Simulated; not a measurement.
# Hf3NbO: a trial structure relaxed, part 2 of 3

The task: take a trial cell of Hf3NbO to zero force and stress.

DFT PBE, scalar-relativistic, plane waves, PAW. Earlier steps stand in the parts before.

## 3. Coarse relaxation

The input, input.yaml:

```yaml
crystal:
  lattice:
    - [3.39012292, 0.0, 0.0]
    - [0.0, 3.39012292, 0.0]
    - [0.0, 0.0, 8.27519651]
  atoms:
    - { symbol: Hf, position: [0.5, 0.5, 0.15458362] }
    - { symbol: Hf, position: [0.5, 0.5, 0.84541638] }
    - { symbol: Hf, position: [0.0, 0.0, 0.5] }
    - { symbol: Nb, position: [0.0, 0.0, 0.0] }
    - { symbol: O, position: [0.5, 0.5, 0.5] }
basis:
  ecutwfc: 420
kpoints:
  mp_grid: { grid: [6, 6, 2] }
hamiltonian:
  xc: pbe
scf:
  occupations: { method: gaussian, width: 0.1 }
  lower_state_search: "off"
output:
  forces: true
  stress: true
  eigenvalues: true
relax:
  adjacent_minimum: "off"
  f_tol: 0.04
  max_steps: 70
  cell: { stress_tol: 0.4 }
```

On the command line:

```console
$ dft run input.yaml --threads 1 --pin off --max-ram 2560MiB --backend cpu --events-out ev --progress --plain --runs-dir out
```

The program printed:

```text
Warning: RAYON_NUM_THREADS=1 ignored (pool sized by the plan → 1); use --threads N
Engine: dft, x86_64-unknown-linux-gnu
Pseudopotentials: kind: paw
Pseudopotential: Hf, paw, valence charge 26, recommended cutoff 420 eV (normal), Hf.paw
Pseudopotential: Nb, paw, valence charge 13, recommended cutoff 420 eV (normal), Nb.paw
Pseudopotential: O, paw, valence charge 6, recommended cutoff 420 eV (normal), O.paw
Functional definition: PBE
  parameter kappa = 0.804
  parameter beta = 0.06672455060314922
  exchange = pbe_x(kappa = kappa, mu = beta*pi^2/3)
  correlation = pbe_c(beta = beta)
Crystal: 5 atoms, lattice volume = 95.106 Å³
Basis set: ecut = 420 eV, 1855 PW (Γ), exchange–correlation on 48×48×120 points (8 copies of the dense FFT grid, shifted against one another)
Bands: 59, of which v1, the nominal top of the filled ones, is band 49 counted from 1 (48 counted from 0)
Symmetry: 16 space group operations
Space group: P4/mmm (ITA 123), of the structure as read, at distance tolerance 4.6e-5 Å
k-points: 20 of 72
Non-local potential: Hf, projectors of the file, l = 0: 3, l = 1: 2, l = 2: 2, l = 3: 3
Non-local potential: Nb, projectors of the file, l = 0: 3, l = 1: 2, l = 2: 2, l = 3: 1
Non-local potential: O, projectors of the file, l = 0: 2, l = 1: 2, l = 2: 1
PAW form: soft (Blöchl's): semilocal exchange-correlation on the pseudo side does not see the compensation charge
PAW one-centre angular grid: Hf, 590 points (default); XC on 64 Gauss nodes
PAW one-centre angular grid: Nb, 590 points (default); XC on 64 Gauss nodes
PAW one-centre angular grid: O, 110 points (default); XC on 64 Gauss nodes
Initial density: superposition of atomic densities (neutral atoms: chi_scale 0, normalization atom), corrected by the library's trained network
Initial wavefunctions: pseudopotential atomic-orbital guess
Functional: x = pbe(κ = 0.804, μ = 0.2195149727645171), c = pbe(β = 0.06672455060314922)
SCF iter   1: F=—  HF=-52283.015154 eV  |F-HF|=—  |Δ(HF+E_count)|=         —  Δρ=1.38e-2  dr2=1.41e0  ethr=1.77e-3  ⟨swp⟩=5.0  Hψ=3616  notcnv=0
preconditioner: auto → Kerker (q_TF=auto, 2.737 Å⁻¹)  [metal: Δε(μ)=0.026 eV  Ē_g=17.540 eV  σ=0.100 eV  W_gap=0.14  n_scr=38 (ndim 8)  ℏωp=35.9 eV  f_vac=0.000  D(μ)=4.44/eV (n_scr^D=38)]
SCF iter   2: F=—  HF=-52282.928906 eV  |F-HF|=—  |Δ(HF+E_count)|=   8.62e-2  Δρ=5.63e-3  dr2=2.61e-1  ethr=1.45e-3  ⟨swp⟩=1.8  Hψ=1398  notcnv=0  defer=11
SCF iter   3: F=—  HF=-52282.909628 eV  |F-HF|=—  |Δ(HF+E_count)|=   1.93e-2  Δρ=2.83e-3  dr2=3.85e-2  ethr=2.69e-4  ⟨swp⟩=1.2  Hψ=1128  notcnv=0  defer=27
SCF iter   4: F=—  HF=-52282.905679 eV  |F-HF|=—  |Δ(HF+E_count)|=   3.95e-3  Δρ=1.74e-3  dr2=5.43e-3  ethr=3.97e-5  ⟨swp⟩=1.4  Hψ=1142  notcnv=0  defer=27
SCF iter   5: F=—  HF=-52282.904611 eV  |F-HF|=—  |Δ(HF+E_count)|=   1.07e-3  Δρ=6.47e-4  dr2=7.86e-4  ethr=5.59e-6  ⟨swp⟩=2.0  Hψ=1787  notcnv=0  defer=29
SCF iter   6: F=—  HF=-52282.904107 eV  |F-HF|=—  |Δ(HF+E_count)|=   5.04e-4  Δρ=3.50e-4  dr2=1.47e-4  ethr=8.10e-7  ⟨swp⟩=2.0  Hψ=2082  notcnv=0  defer=29
SCF iter   7: F=—  HF=-52282.904120 eV  |F-HF|=—  |Δ(HF+E_count)|=   1.39e-5  Δρ=1.30e-4  dr2=2.39e-5  ethr=1.51e-7  ⟨swp⟩=2.0  Hψ=2126  notcnv=0  defer=39
SCF iter   8: F=—  HF=-52282.904115 eV  |F-HF|=—  |Δ(HF+E_count)|=   5.34e-6  Δρ=9.57e-5  dr2=8.17e-6  ethr=2.47e-8  ⟨swp⟩=2.0  Hψ=2099  notcnv=0  defer=52
SCF iter   9: F=—  HF=-52282.904113 eV  |F-HF|=—  |Δ(HF+E_count)|=   1.78e-6  Δρ=2.85e-5  dr2=1.02e-6  ethr=8.42e-9  ⟨swp⟩=2.0  Hψ=2084  notcnv=0  defer=53
SCF iter  10: F=—  HF=-52282.904113 eV  |F-HF|=—  |Δ(HF+E_count)|=   2.35e-7  Δρ=9.81e-6  dr2=1.53e-7  ethr=1.05e-9  ⟨swp⟩=2.0  Hψ=1731  notcnv=0  defer=53
SCF iter  11: F=-52282.904113 eV  HF=-52282.904113 eV  |F-HF|=1.42e-8  |Δ(HF+E_count)|=   1.05e-8  Δρ=4.33e-6  dr2=2.59e-8  ethr=1.03e-10  ⟨swp⟩=9.1  Hψ=4678  notcnv=0
SCF 1 converged in 11 iterations: F = -52282.904113 eV  dr2 = 2.59e-8
relax step   1: F+E_penalty+E_count = -52282.90411308 eV  Δ(F+E_penalty+E_count) = +0.000e0 eV  max|allowed force component| = 7.166e0 eV/Å  Δτ_max = 0.0000 Å  P = +4.116 GPa  Ω = 95.106 Å³  (11 SCF iters, dr2 threshold 1.00e-7 eV, accepted)
Crystal: 5 atoms, lattice volume = 95.002 Å³
Basis set: ecut = 420 eV, 1843 PW (Γ), exchange–correlation on 48×48×120 points (8 copies of the dense FFT grid, shifted against one another)
Initial density: handed on by an earlier stage of this run
Initial wavefunctions: those handed on with the density
SCF iter   1: F=—  HF=-52285.513234 eV  |F-HF|=—  |Δ(HF+E_count)|=         —  Δρ=3.68e-2  dr2=1.10e1  ethr=3.10e-3  ⟨swp⟩=8.6  Hψ=3236  notcnv=0
preconditioner: auto → Kerker (q_TF=auto, 2.738 Å⁻¹)  [metal: Δε(μ)=0.047 eV  Ē_g=17.506 eV  σ=0.100 eV  W_gap=0.26  n_scr=38 (ndim 8)  ℏωp=35.9 eV  f_vac=0.000  D(μ)=5.41/eV (n_scr^D=56)]
SCF iter   2: F=—  HF=-52285.060538 eV  |F-HF|=—  |Δ(HF+E_count)|=   4.53e-1  Δρ=2.12e-2  dr2=4.20e0  ethr=3.10e-3  ⟨swp⟩=2.0  Hψ=1468  notcnv=0  defer=48
SCF iter   3: F=—  HF=-52284.765936 eV  |F-HF|=—  |Δ(HF+E_count)|=   2.95e-1  Δρ=4.90e-3  dr2=1.38e-1  ethr=3.10e-3  ⟨swp⟩=2.0  Hψ=1382  notcnv=0  defer=48
SCF iter   4: F=—  HF=-52284.750886 eV  |F-HF|=—  |Δ(HF+E_count)|=   1.50e-2  Δρ=3.18e-3  dr2=2.11e-2  ethr=1.43e-4  ⟨swp⟩=2.3  Hψ=1905  notcnv=0  defer=53
SCF iter   5: F=—  HF=-52284.746076 eV  |F-HF|=—  |Δ(HF+E_count)|=   4.81e-3  Δρ=1.20e-3  dr2=2.37e-3  ethr=2.18e-5  ⟨swp⟩=2.0  Hψ=1672  notcnv=0  defer=53
SCF iter   6: F=—  HF=-52284.745620 eV  |F-HF|=—  |Δ(HF+E_count)|=   4.56e-4  Δρ=5.03e-4  dr2=9.33e-4  ethr=2.44e-6  ⟨swp⟩=2.0  Hψ=1602  notcnv=0  defer=53
SCF iter   7: F=—  HF=-52284.745508 eV  |F-HF|=—  |Δ(HF+E_count)|=   1.11e-4  Δρ=2.14e-4  dr2=1.05e-4  ethr=9.62e-7  ⟨swp⟩=2.0  Hψ=1677  notcnv=0  defer=53
SCF iter   8: F=—  HF=-52284.745485 eV  |F-HF|=—  |Δ(HF+E_count)|=   2.38e-5  Δρ=1.19e-4  dr2=2.23e-5  ethr=1.08e-7  ⟨swp⟩=2.0  Hψ=2090  notcnv=0  defer=53
SCF iter   9: F=—  HF=-52284.745480 eV  |F-HF|=—  |Δ(HF+E_count)|=   4.22e-6  Δρ=3.89e-5  dr2=1.80e-6  ethr=2.30e-8  ⟨swp⟩=2.0  Hψ=2068  notcnv=0  defer=53
SCF iter  10: F=-52284.745480 eV  HF=-52284.745480 eV  |F-HF|=8.92e-8  |Δ(HF+E_count)|=   2.01e-7  Δρ=1.17e-5  dr2=1.67e-7  ethr=5.15e-10  ⟨swp⟩=10.8  Hψ=5212  notcnv=0
SCF 2 converged in 10 iterations: F = -52284.745480 eV  dr2 = 1.67e-7
relax step   2: F+E_penalty+E_count = -52284.74548008 eV  Δ(F+E_penalty+E_count) = -1.841e0 eV  max|allowed force component| = 2.656e0 eV/Å  Δτ_max = 0.1949 Å  P = -4.893 GPa  Ω = 95.002 Å³  energy of the carried Pulay correction = +1.137e-4 eV  (10 SCF iters, dr2 threshold 5.00e-7 eV, accepted)
Crystal: 5 atoms, lattice volume = 88.136 Å³
Basis set: ecut = 420 eV, 1731 PW (Γ), exchange–correlation on 48×48×120 points (8 copies of the dense FFT grid, shifted against one another)
iter 1 solved again at ethr=1.40e-3 eV; its pass at ethr=3.10e-3 eV (dr2=1.35e0 eV) is discarded
SCF iter   1: F=—  HF=-52285.778030 eV  |F-HF|=—  |Δ(HF+E_count)|=         —  Δρ=2.16e-2  dr2=1.36e0  ethr=1.40e-3  ⟨swp⟩=1.1  Hψ=5421  notcnv=0
preconditioner: auto → Kerker (q_TF=auto, 2.772 Å⁻¹)  [metal: Δε(μ)=0.027 eV  Ē_g=17.685 eV  σ=0.100 eV  W_gap=0.15  n_scr=30 (ndim 8)  ℏωp=37.3 eV  f_vac=0.000  D(μ)=6.99/eV (n_scr^D=76)]
SCF iter   2: F=—  HF=-52285.637222 eV  |F-HF|=—  |Δ(HF+E_count)|=   1.41e-1  Δρ=9.85e-3  dr2=2.13e-1  ethr=1.40e-3  ⟨swp⟩=2.2  Hψ=1533  notcnv=0  defer=1
SCF iter   3: F=—  HF=-52285.603814 eV  |F-HF|=—  |Δ(HF+E_count)|=   3.34e-2  Δρ=3.71e-3  dr2=3.00e-2  ethr=2.19e-4  ⟨swp⟩=1.9  Hψ=1406  notcnv=0  defer=28
SCF iter   4: F=—  HF=-52285.596560 eV  |F-HF|=—  |Δ(HF+E_count)|=   7.25e-3  Δρ=1.79e-3  dr2=2.96e-3  ethr=3.10e-5  ⟨swp⟩=2.0  Hψ=1529  notcnv=0  defer=33
SCF iter   5: F=—  HF=-52285.595896 eV  |F-HF|=—  |Δ(HF+E_count)|=   6.64e-4  Δρ=6.76e-4  dr2=5.92e-4  ethr=3.06e-6  ⟨swp⟩=2.0  Hψ=2091  notcnv=0  defer=36
SCF iter   6: F=—  HF=-52285.595662 eV  |F-HF|=—  |Δ(HF+E_count)|=   2.34e-4  Δρ=3.71e-4  dr2=3.04e-4  ethr=6.10e-7  ⟨swp⟩=2.0  Hψ=2048  notcnv=0  defer=36
SCF iter   7: F=—  HF=-52285.595513 eV  |F-HF|=—  |Δ(HF+E_count)|=   1.49e-4  Δρ=1.16e-4  dr2=2.78e-5  ethr=3.13e-7  ⟨swp⟩=2.0  Hψ=1698  notcnv=0  defer=36
SCF iter   8: F=—  HF=-52285.595511 eV  |F-HF|=—  |Δ(HF+E_count)|=   2.33e-6  Δρ=3.13e-5  dr2=1.93e-6  ethr=2.86e-8  ⟨swp⟩=2.0  Hψ=2068  notcnv=0  defer=36
SCF iter   9: F=—  HF=-52285.595511 eV  |F-HF|=—  |Δ(HF+E_count)|=   9.86e-8  Δρ=2.03e-5  dr2=4.48e-7  ethr=5.15e-10  ⟨swp⟩=10.2  Hψ=5987  notcnv=0
SCF iter  10: F=-52285.595510 eV  HF=-52285.595510 eV  |F-HF|=4.50e-8  |Δ(HF+E_count)|=   6.34e-7  Δρ=7.70e-6  dr2=8.90e-8  ethr=4.61e-10  ⟨swp⟩=5.3  Hψ=4531  notcnv=0
the search or the solves at the SCF's close seem to have found levels that the self-consistency loop had missed (the run counts 1). By its estimate they hold under 1e-12 electrons; where the run keeps them, the occupations were computed again with them
SCF 3 converged in 10 iterations: F = -52285.595510 eV  dr2 = 8.90e-8
relax step   3: F+E_penalty+E_count = -52285.59551016 eV  Δ(F+E_penalty+E_count) = -8.500e-1 eV  max|allowed force component| = 1.631e0 eV/Å  Δτ_max = 0.1648 Å  P = -0.503 GPa  Ω = 88.136 Å³  energy of the carried Pulay correction = +7.863e-3 eV  (10 SCF iters, dr2 threshold 5.00e-7 eV, accepted)
[... 15 lines left out ...]
relax step   4: F+E_penalty+E_count = -52285.73412915 eV  Δ(F+E_penalty+E_count) = -1.386e-1 eV  max|allowed force component| = 6.089e-1 eV/Å  Δτ_max = 0.1586 Å  P = +6.796 GPa  Ω = 83.976 Å³  energy of the carried Pulay correction = +1.285e-2 eV  (10 SCF iters, dr2 threshold 5.00e-7 eV, accepted)
[... 14 lines left out ...]
relax step   5: F+E_penalty+E_count = -52285.82808145 eV  Δ(F+E_penalty+E_count) = -9.395e-2 eV  max|allowed force component| = 5.641e-1 eV/Å  Δτ_max = 0.0605 Å  P = +0.241 GPa  Ω = 86.941 Å³  energy of the carried Pulay correction = +9.271e-3 eV  (9 SCF iters, dr2 threshold 5.00e-7 eV, accepted)
[... 14 lines left out ...]
relax step   6: F+E_penalty+E_count = -52285.85602682 eV  Δ(F+E_penalty+E_count) = -2.795e-2 eV  max|allowed force component| = 5.737e-2 eV/Å  Δτ_max = 0.0454 Å  P = -0.271 GPa  Ω = 87.209 Å³  energy of the carried Pulay correction = +8.954e-3 eV  (9 SCF iters, dr2 threshold 5.00e-7 eV, accepted)
[... 13 lines left out ...]
relax step   7: F+E_penalty+E_count = -52285.85936956 eV  Δ(F+E_penalty+E_count) = -3.343e-3 eV  max|allowed force component| = 1.463e-2 eV/Å  Δτ_max = 0.0092 Å  P = -0.427 GPa  Ω = 87.261 Å³  energy of the carried Pulay correction = +8.891e-3 eV  (8 SCF iters, dr2 threshold 5.00e-7 eV, accepted)
[... 12 lines left out ...]
relax step   8: F+E_penalty+E_count = -52285.86208340 eV  Δ(F+E_penalty+E_count) = -2.714e-3 eV  max|allowed force component| = 6.472e-3 eV/Å  Δτ_max = 0.0038 Å  P = +0.088 GPa  Ω = 86.897 Å³  energy of the carried Pulay correction = +9.323e-3 eV  (7 SCF iters, dr2 threshold 5.00e-7 eV, accepted)
Basis set: ecut = 420 eV, 1707 PW (Γ), exchange–correlation on 48×48×108 points (8 copies of the dense FFT grid, shifted against one another)
Initial wavefunctions: pseudopotential atomic-orbital guess (no wavefunctions were taken with the density)
iter 1 solved again at ethr=2.36e-8 eV; its pass at ethr=3.10e-3 eV (dr2=2.29e-5 eV) is discarded
SCF iter   1: F=—  HF=-52285.856080 eV  |F-HF|=—  |Δ(HF+E_count)|=         —  Δρ=2.94e-4  dr2=1.06e-5  ethr=2.36e-8  ⟨swp⟩=4.2  Hψ=7306  notcnv=0
preconditioner: auto → Kerker (q_TF=auto, 2.779 Å⁻¹)  [metal: Δε(μ)=0.028 eV  Ē_g=17.744 eV  σ=0.100 eV  W_gap=0.16  n_scr=30 (ndim 8)  ℏωp=37.6 eV  f_vac=0.000  D(μ)=5.58/eV (n_scr^D=56)]
SCF iter   2: F=—  HF=-52285.856271 eV  |F-HF|=—  |Δ(HF+E_count)|=   1.91e-4  Δρ=1.56e-4  dr2=4.61e-6  ethr=1.09e-8  ⟨swp⟩=2.1  Hψ=2147  notcnv=0
SCF iter   3: F=—  HF=-52285.856276 eV  |F-HF|=—  |Δ(HF+E_count)|=   4.93e-6  Δρ=8.19e-5  dr2=1.21e-6  ethr=4.75e-9  ⟨swp⟩=2.0  Hψ=1805  notcnv=0
SCF iter   4: F=—  HF=-52285.856277 eV  |F-HF|=—  |Δ(HF+E_count)|=   1.14e-6  Δρ=1.05e-5  dr2=1.04e-7  ethr=1.25e-9  ⟨swp⟩=2.1  Hψ=1872  notcnv=0
SCF iter   5: F=—  HF=-52285.856277 eV  |F-HF|=—  |Δ(HF+E_count)|=   8.08e-9  Δρ=2.52e-6  dr2=1.90e-8  ethr=1.07e-10  ⟨swp⟩=2.0  Hψ=2132  notcnv=0
SCF iter   6: F=—  HF=-52285.856277 eV  |F-HF|=—  |Δ(HF+E_count)|=   3.27e-9  Δρ=1.67e-6  dr2=6.03e-9  ethr=1.96e-11  ⟨swp⟩=2.1  Hψ=2119  notcnv=0
SCF iter   7: F=-52285.856277 eV  HF=-52285.856277 eV  |F-HF|=3.64e-10  |Δ(HF+E_count)|=   4.31e-9  Δρ=7.45e-7  dr2=7.41e-10  ethr=3.30e-12  ⟨swp⟩=5.5  Hψ=4794  notcnv=0
SCF 9 converged in 7 iterations: F = -52285.856277 eV  dr2 = 7.41e-10
relax step   9: F+E_penalty+E_count = -52285.85627737 eV  Δ(F+E_penalty+E_count) = +5.806e-3 eV  max|allowed force component| = 7.717e-3 eV/Å  Δτ_max = 0.0000 Å  P = -0.020 GPa  Ω = 86.897 Å³  stress off target by 6.20e-2 GPa  SCF on the basis re-selected at this cell (its energy is not comparable with the rows above)  (7 SCF iters)
basis re-selected at this cell: Δ(F+E_penalty+E_count) = +5.806e-3 eV, ΔP = -0.108 GPa vs the last step (what re-selecting the basis moved, of the pressure what is left beyond the Pulay correction that the steps carried, after the strain that the cell walked since its last selection, with what the two solves' SCF thresholds leave and, on support functions, any second-order correction that the steps lacked; it is no measure of the basis error at this ecutwfc). The dense FFT grid was sized anew with the basis: this SCF ran on 24×24×54 points, the steps before it on 24×24×60, so part of this shift can come from that change (see relax.cell in the input reference). This SCF's stress stands 6.20e-2 GPa from its target on what of the cell is left free (relax.cell.stress_tol is 4.00e-1 GPa) and its largest allowed force component is 7.72e-3 eV/Å (relax.f_tol is 4.00e-2 eV/Å): within both
SCF converged after 7 iterations
Free energy (F): -52285.856277 eV
Harris-Foulkes:  -52285.856277 eV  (|F-HF|=3.64e-10)
Internal energy: -52285.828356 eV  (E = F + TS)
E sigma→0 (E₀):  -52285.842317 eV
Entropy (-TS):   -0.027921 eV (-5.584 meV/atom)
Fermi energy:    20.021649 eV
--- Per-component energies (eV) ---
  E_band       = 126.205361
  E_kinetic    = 1844.139768
  E_local      = -16515.742229  (includes V_loc(G=0)·N_el)
  E_nonlocal   = -3564.488593
  E_hartree    = 7671.449503
  E_xc         = -1150.174187
  E_vxc        = -1106.871845  (∫ρ·V_xc dr)
  E_paw        = -24013.771433  (= ΣΔE_a)
  E_vpaw       = 4126.269289  (= ΣTr[D̂ρ^β])
  E_aug_tail   = 0.002448  (compensation charges beyond the density's cutoff)
  E_ewald      = -16557.243633
  E_smearing   = -0.027921  (= −TS)
  E_closure    = -0.000000  (closes the sum)
  Σ components = -52285.856277   (vs F -52285.856277, Δ=0.00e0)
--- Forces (eV/Å), atoms counted from 1 ---
  atom   1  Hf    -0.00000000     0.00000000    -0.00771748
  atom   2  Hf     0.00000000     0.00000000     0.00771748
  atom   3  Hf     0.00000000     0.00000000     0.00000000
  atom   4  Nb     0.00000000     0.00000000     0.00000000
  atom   5  O      0.00000000     0.00000000     0.00000000
  max |Σ_I F_I| component: 4.04e-28 eV/Å
--- Stress (GPa, compression-positive) ---
       -0.061300       0.000000       0.000000
        0.000000      -0.061300       0.000000
        0.000000       0.000000       0.062018
  P = ⅓ Tr σ = -0.0202 GPa (-0.202 kbar)
--- Band table (eV; the first three rows and the last of 20) ---
  k-point 0: bands = ["-42.6246", "-41.4448", "-41.4404", "-34.0059", "-11.3269", "-11.3269", "-11.1171", "-10.5253", "-10.3981", "-10.2810", "-10.2810", "-9.9827", "-9.9827", "-9.8845", "-9.6769", "-9.6769", "-1.0641", "7.3132", "7.3132", "7.4302", "7.4359", "7.4643", "7.4768", "7.4768", "8.5677", "8.5864", "8.5934", "8.5957", "8.5957", "8.6028", "8.6070", "8.6070", "8.6086", "8.6141", "8.6266", "8.6266", "8.6287", "8.6287", "12.9537", "13.9507", "14.1841", "14.1841", "16.5430", "16.8320", "17.0035", "18.3866", "19.6088", "20.3198", "20.6123", "20.6123", "21.5873", "21.5873", "21.6061", "22.3252", "22.6938", "22.7699", "22.9521", "22.9521", "24.4571"]
  k-point 1: bands = ["-42.6246", "-41.4451", "-41.4401", "-34.0059", "-11.3265", "-11.3265", "-11.1196", "-10.5848", "-10.2854", "-10.2854", "-10.2786", "-9.9758", "-9.9758", "-9.9449", "-9.6798", "-9.6798", "-1.0537", "7.3132", "7.3132", "7.4302", "7.4359", "7.4641", "7.4768", "7.4768", "8.5568", "8.5952", "8.6000", "8.6002", "8.6002", "8.6010", "8.6027", "8.6027", "8.6095", "8.6132", "8.6265", "8.6265", "8.6285", "8.6285", "12.5534", "14.1859", "14.1859", "15.0914", "15.2007", "17.2739", "17.3657", "17.5968", "20.5318", "20.9137", "20.9137", "20.9289", "20.9453", "20.9453", "21.6929", "22.0474", "22.5351", "22.8507", "23.9497", "24.0276", "24.0276"]
  k-point 2: bands = ["-42.6216", "-41.4419", "-41.4377", "-34.0018", "-11.4426", "-11.3142", "-11.1020", "-10.5543", "-10.5217", "-10.2375", "-10.1911", "-10.0871", "-9.9760", "-9.8129", "-9.7450", "-9.7136", "-0.9082", "7.3177", "7.3257", "7.4333", "7.4343", "7.4684", "7.4741", "7.4771", "8.5684", "8.5877", "8.5916", "8.5955", "8.5988", "8.6046", "8.6061", "8.6086", "8.6089", "8.6117", "8.6198", "8.6212", "8.6306", "8.6321", "12.9194", "13.2093", "13.7793", "14.5989", "16.7837", "17.0970", "17.5861", "19.0010", "19.4720", "20.5088", "20.6336", "20.7211", "20.8924", "21.2128", "22.0226", "22.1802", "22.9112", "22.9731", "23.7287", "23.8380", "23.9998"]
  k-point 19: bands = ["-42.6009", "-41.4224", "-41.4188", "-33.9711", "-11.5985", "-11.5985", "-11.0016", "-10.6515", "-10.6515", "-10.2871", "-10.2363", "-10.2128", "-10.2128", "-10.1969", "-9.7709", "-9.7709", "-0.8601", "7.3457", "7.3457", "7.4108", "7.4554", "7.4554", "7.4575", "7.4886", "8.5724", "8.5881", "8.5881", "8.5896", "8.5896", "8.6004", "8.6035", "8.6204", "8.6250", "8.6250", "8.6256", "8.6256", "8.6277", "8.6291", "13.2616", "13.3274", "13.3274", "17.5059", "17.7486", "17.7946", "18.0027", "18.0027", "18.7664", "18.7664", "20.9662", "20.9662", "22.5273", "22.5273", "23.0229", "23.9403", "24.0952", "24.2443", "24.8977", "25.5861", "25.7523"]
--- Relaxed structure (8 steps of the walk, 8 accepted, 1 SCFs on fresh bases) ---
  F+E_penalty+E_count = -52285.85627737 eV   max|allowed force component| = 7.717e-3 eV/Å   (the final SCF, on the basis selected at the relaxed cell)
  cell:  # Å, volume = 86.8973 Å³
    - [3.323834366019788, 3.0395675299995585e-34, 0.0]
    - [3.0395675299995585e-34, 3.323834366019788, 0.0]
    - [0.0, 0.0, 7.865525550638254]
  atoms:
    - { symbol: Hf, position: [0.5, 0.5, 0.21696582325209118] }
    - { symbol: Hf, position: [0.5, 0.5, 0.7830341767479088] }
    - { symbol: Hf, position: [7.438563675832842e-35, 5.325940579355257e-36, 0.49999999999999994] }
    - { symbol: Nb, position: [-5.503471932000432e-36, -8.876567632258763e-37, -6.708136920274515e-19] }
    - { symbol: O, position: [0.5, 0.5, 0.49999999999999994] }
```

It took 87 s on 1 thread of Intel Xeon at 2.70GHz, shared host; peak memory 0.47 GiB.

Step by step:

```csv
step,energy from step 1 (eV/cell),largest force component (eV/Å),pressure (GPa),volume (Å³)
1,0.0000,7.1661,4.12,95.11
2,-1.8414,2.6559,-4.89,95.00
3,-2.6914,1.6309,-0.50,88.14
4,-2.8300,0.6089,6.80,83.98
5,-2.9240,0.5641,0.24,86.94
6,-2.9519,0.0574,-0.27,87.21
7,-2.9553,0.0146,-0.43,87.26
8,-2.9580,0.0065,0.09,86.90
9,-2.9522,0.0077,-0.02,86.90
```

Step 1 is the start. Step 9 repeats the geometry before it on a plane-wave basis chosen anew for that cell, so its energy need not be comparable with the rows above.

|  | before | after | change |
| --- | --- | --- | --- |
| a (Å) | 3.390 | 3.324 | -2.0 % |
| b (Å) | 3.390 | 3.324 | -2.0 % |
| c (Å) | 8.275 | 7.866 | -5.0 % |
| volume (Å³/atom) | 19.02 | 17.38 | -8.6 % |
| shortest distance (Å) | 2.397 | 2.226 | -7.1 % |
| space group (0.01 Å) | P4/mmm | P4/mmm | same |

The run keeps the 16 symmetry operations of the start, so it could not have lowered the symmetry.

[end of part 2 of 3]
